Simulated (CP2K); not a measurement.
# BGeH4O2 (SMILES O[B](O)[GeH2]) at AM1, part 2 of 2

CP2K 2026.2.

## (3) The singlet cation, same level

Contents of run.py:

```python
import numpy as np
from ase import Atoms
from ase.calculators.cp2k import CP2K

atoms = Atoms(['O', 'B', 'O', 'Ge', 'H', 'H', 'H', 'H'],
              positions=[(-0.253620, 1.358820, -0.673000),
                         (0.169570, 0.342860, 0.100190),
                         (1.362130, 0.258980, 0.716460),
                         (-1.168150, -1.155420, 0.454260),
                         (0.329140, 2.105900, -0.833000),
                         (2.004140, 0.964660, 0.603520),
                         (-2.015000, -1.373680, -0.808930),
                         (-0.428200, -2.502120, 0.440500)])
atoms.set_cell([14.0, 14.6, 11.5])
atoms.center()
cp2k_input = """
&FORCE_EVAL
    METHOD QUICKSTEP
    &DFT
        CHARGE 1
        &QS
            METHOD AM1
            EPS_DEFAULT 1.0E-10
            &SE
                &COULOMB
                    CUTOFF [angstrom] 50
                    RC_RANGE [angstrom] 0
                &END COULOMB
                &EXCHANGE
                    CUTOFF [angstrom] 50
                    RC_RANGE [angstrom] 0
                &END EXCHANGE
            &END SE
        &END QS
        &POISSON
            PERIODIC NONE
            POISSON_SOLVER ANALYTIC
        &END POISSON
        &SCF
            SCF_GUESS ATOMIC
            EPS_SCF 1.0E-07
            MAX_SCF 50
            &OT
                MINIMIZER CG
                PRECONDITIONER FULL_ALL
            &END OT
            &OUTER_SCF
                EPS_SCF 1.0E-07
                MAX_SCF 8
            &END OUTER_SCF
        &END SCF
        &PRINT
            &MOMENTS
                PERIODIC F
                REFERENCE COM
                MAX_MOMENT 1
            &END MOMENTS
            &MO_CUBES
                NLUMO 5
                NHOMO -1
                WRITE_CUBE F
            &END MO_CUBES
            &HIRSHFELD OFF
            &END HIRSHFELD
        &END PRINT
    &END DFT
    &SUBSYS
    &END SUBSYS
&END FORCE_EVAL
"""
calc = CP2K(command="cp2k.psmp -s", label="run", inp=cp2k_input, basis_set=None, basis_set_file=None, potential_file=None, pseudo_potential=None, xc=None, cutoff=None, max_scf=None, charge=None, uks=False,
            force_eval_method=None, print_level="LOW", poisson_solver=None, stress_tensor=False)
atoms.calc = calc
print("E / eV:", round(atoms.get_potential_energy(), 6))
forces = atoms.get_forces()
print(np.array2string(forces, precision=5, suppress_small=True))
print("largest force / (eV/A): %.4f" % np.linalg.norm(forces, axis=1).max())
```

Started as:

```sh
$ OMP_NUM_THREADS=1 python run.py
```

The log of the run:

```text
E / eV: -840.60639
[[-0.46275 -0.86601  0.31047]
 [ 0.4365   1.22485  0.50941]
 [-0.83085 -0.6329   0.00641]
 [ 1.45088  0.17856 -1.66263]
 [ 0.52496 -0.29186  0.30051]
 [-0.36561  0.32444 -0.46493]
 [-0.76679  0.3041   0.19528]
 [ 0.01365 -0.24116  0.80548]]
largest force / (eV/A): 2.2139
```

run.out:

```text
CP2K| version string:                                       CP2K version 2026.2
 CP2K| Input file name                                                   run.inp

 GLOBAL| Basis set file name                                           BASIS_SET
 GLOBAL| Potential file name                                           POTENTIAL
 GLOBAL| Coordinate file name                                      __STD_INPUT__
 GLOBAL| Method name                                                        CP2K
 GLOBAL| Project name                                                        run
 GLOBAL| Run type                                                   ENERGY_FORCE
 GLOBAL| FFT library                                                       FFTW3
 GLOBAL| Diagonalization library                                       ScaLAPACK
 GLOBAL| Global print level                                                  LOW
 GLOBAL| Total number of message passing processes                             1
 GLOBAL| Number of threads for this process                                    1
 GLOBAL| CPU model name                                                  UNKNOWN

 GENERATE|  Preliminary Number of Bonds generated:                             0
 GENERATE|  Achieved consistency in connectivity generation.

 *** WARNING in qs_kind_types.F:2264 :: Information provided in the input ***
 *** file regarding BASIS for KIND <O> will be ignored!                   ***

 *** WARNING in qs_kind_types.F:2264 :: Information provided in the input ***
 *** file regarding BASIS for KIND <B> will be ignored!                   ***

 *** WARNING in qs_kind_types.F:2264 :: Information provided in the input ***
 *** file regarding BASIS for KIND <Ge> will be ignored!                  ***

 *** WARNING in qs_kind_types.F:2264 :: Information provided in the input ***
 *** file regarding BASIS for KIND <H> will be ignored!                   ***

                                   2008 - 2015

 SEMIEMPIRICAL|                             Coulomb Integral cutoff/taper values
 SEMIEMPIRICAL| Cutoff [a.u.]                                             94.486
 SEMIEMPIRICAL| Taper  [a.u.]                                             94.486
 SEMIEMPIRICAL| Range  [a.u.]                                              0.000

 SEMIEMPIRICAL|                            Exchange Integral cutoff/taper values
 SEMIEMPIRICAL| Cutoff [a.u.]                                             94.486
 SEMIEMPIRICAL| Taper  [a.u.]                                             94.486
 SEMIEMPIRICAL| Range  [a.u.]                                              0.000

 TOTAL NUMBERS AND MAXIMUM NUMBERS

  Total number of            - Atomic kinds:                                   4
                             - Atoms:                                          8
                             - Shell sets:                                    12
                             - Shells:                                        12
                             - Primitive Cartesian functions:                 72
                             - Cartesian basis functions:                     20
                             - Spherical basis functions:                     20

  Maximum angular momentum of the orbital basis functions:                     1

 SCF PARAMETERS         Density guess:                                    ATOMIC
                        --------------------------------------------------------
                        max_scf:                                              50
                        max_scf_history:                                       0
                        max_diis:                                              4
                        --------------------------------------------------------
                        eps_scf:                                        1.00E-07
                        eps_scf_history:                                0.00E+00
                        eps_diis:                                       0.00E+00
                        eps_eigval:                                     1.00E-05
                        --------------------------------------------------------
                        level_shift [a.u.]:                             0.000000
                        --------------------------------------------------------
                        Outer loop SCF in use
                        No variables optimised in outer loop
                        eps_scf                                         1.00E-07
                        max_scf                                                8
                        No outer loop optimization
                        step_size                                       5.00E-01

 Extrapolation method: initial_guess

 Number of electrons:                                                         22
 Number of occupied orbitals:                                                 11
 Number of molecular orbitals:                                                11

 Number of orbital functions:                                                 20
 Number of independent orbital functions:                                     20

 SCF WAVEFUNCTION OPTIMIZATION

  ----------------------------------- OT ---------------------------------------
  Minimizer      : CG                  : conjugate gradient
  Preconditioner : FULL_ALL            : diagonalization, state selective
  Precond_solver : DEFAULT
  Line search    : 2PNT                : 2 energies, one gradient
  stepsize       :    0.15000000                  energy_gap     :    0.08000000
  eps_taylor     :   0.10000E-15                  max_taylor     :             4
  ----------------------------------- OT ---------------------------------------

  Step     Update method      Time    Convergence         Total energy    Change
  ------------------------------------------------------------------------------
     1 OT CG       0.15E+00    0.0     0.40622146       -27.0739189391 -2.71E+01
     - OT LS       0.12E+00    0.0                      -29.2360102627
     2 OT CG       0.12E+00    0.0     0.29375407       -29.3308688064 -2.26E+00
     - OT LS       0.63E-01    0.0                      -29.3673441628
     3 OT CG       0.63E-01    0.0     0.21173724       -29.8654684360 -5.35E-01
     - OT LS       0.11E+00    0.0                      -30.3047503602
     4 OT CG       0.11E+00    0.0     0.13287038       -30.3786813724 -5.13E-01
     - OT LS       0.12E+00    0.0                      -30.5820323636
     5 OT CG       0.12E+00    0.0     0.10282874       -30.5823671382 -2.04E-01
     - OT LS       0.10E+00    0.0                      -30.6975392935
     6 OT CG       0.10E+00    0.0     0.07050603       -30.7015430140 -1.19E-01
     - OT LS       0.17E+00    0.0                      -30.7784006558
     7 OT CG       0.17E+00    0.0     0.05449986       -30.7892162608 -8.77E-02
     - OT LS       0.14E+00    0.0                      -30.8286709235
     8 OT CG       0.14E+00    0.0     0.04117950       -30.8311596388 -4.19E-02
     - OT LS       0.14E+00    0.0                      -30.8578690735
     9 OT CG       0.14E+00    0.0     0.02864509       -30.8578858262 -2.67E-02
     - OT LS       0.13E+00    0.0                      -30.8694317746
    10 OT CG       0.13E+00    0.0     0.01939685       -30.8695609139 -1.17E-02
     - OT LS       0.18E+00    0.0                      -30.8764953274
    11 OT CG       0.18E+00    0.0     0.01610768       -30.8770598410 -7.50E-03
     - OT LS       0.15E+00    0.0                      -30.8812282823
    12 OT CG       0.15E+00    0.0     0.01260727       -30.8813766327 -4.32E-03
     - OT LS       0.18E+00    0.0                      -30.8844357600
    13 OT CG       0.18E+00    0.0     0.00883606       -30.8845033423 -3.13E-03
     - OT LS       0.18E+00    0.0                      -30.8860915524
    14 OT CG       0.18E+00    0.0     0.00825617       -30.8860922195 -1.59E-03
[... 59 lines of this table left out ...]
    44 OT CG       0.21E+00    0.0     0.00001905       -30.8917176929 -8.66E-09
     - OT LS       0.23E+00    0.0                      -30.8917177019
    45 OT CG       0.23E+00    0.0     0.00002179       -30.8917177020 -9.10E-09
     - OT LS       0.20E+00    0.0                      -30.8917177122
    46 OT CG       0.20E+00    0.0     0.00002341       -30.8917177124 -1.04E-08
     - OT LS       0.24E+00    0.0                      -30.8917177265
    47 OT CG       0.24E+00    0.0     0.00002151       -30.8917177269 -1.44E-08
     - OT LS       0.24E+00    0.0                      -30.8917177389
    48 OT CG       0.24E+00    0.0     0.00002238       -30.8917177389 -1.21E-08
     - OT LS       0.16E+00    0.0                      -30.8917177452
    49 OT CG       0.16E+00    0.0     0.00001648       -30.8917177475 -8.59E-09
     - OT LS       0.18E+00    0.0                      -30.8917177529
    50 OT CG       0.18E+00    0.0     0.00001174       -30.8917177531 -5.53E-09

  Leaving inner SCF loop after reaching    50 steps.

  Core-core repulsion energy [eV]:                           1271.86375821770866
  Core Hamiltonian energy [eV]:                             -1353.56406277921519
  Two-electron integral energy [eV]:                        -1517.81217041062405
  Electronic energy [eV]:                                   -2112.47014798452710

  Total energy [eV]:                                         -840.60638976681867

  Atomic reference energy [eV]:                               844.17895998080598
  Heat of formation [kcal/mol]:                                82.38543282985518

  outer SCF iter =    1 RMS gradient =   0.12E-04 energy =        -30.8917177531

  ----------------------------------- OT ---------------------------------------
  Minimizer      : CG                  : conjugate gradient
  Preconditioner : FULL_ALL            : diagonalization, state selective
  Precond_solver : DEFAULT
  Line search    : 2PNT                : 2 energies, one gradient
  stepsize       :    0.15000000                  energy_gap     :    0.08000000
  eps_taylor     :   0.10000E-15                  max_taylor     :             4
  ----------------------------------- OT ---------------------------------------

  Step     Update method      Time    Convergence         Total energy    Change
  ------------------------------------------------------------------------------
     1 OT CG       0.15E+00    0.0     0.00000560       -30.8917177552 -2.18E-09
     - OT LS       0.35E+00    0.0                      -30.8917177561
     2 OT CG       0.35E+00    0.0     0.00000107       -30.8917177565 -1.22E-09
     - OT LS       0.42E+00    0.0                      -30.8917177565
     3 OT CG       0.42E+00    0.0     0.00000036       -30.8917177565 -5.39E-11
     - OT LS       0.46E+00    0.0                      -30.8917177565
     4 OT CG       0.46E+00    0.0     0.00000015       -30.8917177565 -6.49E-12
     - OT LS       0.53E+00    0.0                      -30.8917177565
     5 OT CG       0.53E+00    0.0     0.00000005       -30.8917177565 -1.31E-12

  *** SCF run converged in     5 steps ***

  Core-core repulsion energy [eV]:                           1271.86375821770866
  Core Hamiltonian energy [eV]:                             -1353.56433999891124
  Two-electron integral energy [eV]:                        -1517.81161615956444
  Electronic energy [eV]:                                   -2112.47014807869346

  Total energy [eV]:                                         -840.60638986098490

  Atomic reference energy [eV]:                               844.17895998080598
  Heat of formation [kcal/mol]:                                82.38543065833002

  outer SCF iter =    2 RMS gradient =   0.51E-07 energy =        -30.8917177565
  outer SCF loop converged in   2 iterations or  108 steps

 SE_DIPOLE| Dipole type                                             non-periodic
 SE_DIPOLE| Moment [a.u.]           0.77370493       0.28694341      -0.71768084
 SE_DIPOLE| Moment [Debye]          1.96656158       0.72933734      -1.82416256
 SE_DIPOLE| Derivative [a.u.]       0.00000000       0.00000000       0.00000000

 *** WARNING in qs_scf_post_se.F:140 :: Printing of MO cube files not ***
 *** implemented for Semi-Empirical method.                           ***

 ENERGY| Total FORCE_EVAL ( QS ) energy [hartree]            -30.891717756517373

 -------------------------------------------------------------------------------
 -                                                                             -
 -                                T I M I N G                                  -
 -                                                                             -
 -------------------------------------------------------------------------------
 SUBROUTINE                       CALLS  ASD         SELF TIME        TOTAL TIME
                                MAXIMUM       AVERAGE  MAXIMUM  AVERAGE  MAXIMUM
 CP2K                                 1  1.0    0.040    0.040    0.637    0.637
 qs_forces                            1  2.0    0.000    0.000    0.586    0.586
 qs_energies                          1  3.0    0.000    0.000    0.583    0.583
 scf_env_do_scf                       1  4.0    0.000    0.000    0.580    0.580
 scf_env_do_scf_inner_loop          108  5.0    0.007    0.007    0.570    0.570
 qs_scf_new_mos                     108  6.0    0.001    0.001    0.506    0.506
 qs_scf_loop_do_ot                  108  7.0    0.000    0.000    0.505    0.505
 ot_scf_mini                        108  8.0    0.001    0.001    0.470    0.470
 dbcsr_multiply_generic            1499 11.0    0.027    0.027    0.430    0.430
 ot_mini                            108  9.0    0.000    0.000    0.239    0.239
 qs_ot_get_derivative                55 10.0    0.000    0.000    0.196    0.196
 make_m2s                          2998 12.0    0.013    0.013    0.174    0.174
 qs_ot_get_p                        110  9.0    0.000    0.000    0.168    0.168
 qs_ot_get_derivative_diag           49 11.0    0.001    0.001    0.142    0.142
 multiply_cannon                   1499 12.0    0.077    0.077    0.125    0.125
 -------------------------------------------------------------------------------

 -------------------------------------------------------------------------------
```

Wall time 1.4 s (1 thread of Arm Neoverse V1, shared host).

## (4) Results

The summary covers parts 1 to 2.

Level: AM1.

| quantity | value |
| --- | --- |
| doublet BGeH4O2: total energy | -31.21327 Eh |
| doublet BGeH4O2: dipole moment | 1.50 D |
| doublet BGeH4O2: HOMO energy (highest over α and β) | -9.02 eV |
| doublet BGeH4O2: LUMO energy (lowest over α and β) | -1.46 eV |
| doublet BGeH4O2: heat of formation | -119.4 kcal/mol |
| singlet cation: total energy | -30.89172 Eh |
| singlet cation: heat of formation | 82.4 kcal/mol |
| vertical ionisation energy (to the singlet cation) | 8.750 eV |

In words: The vertical ionisation energy comes to 8.75 eV (844 kJ/mol). Only the singlet of the ionised species was computed; a triplet could lie lower.
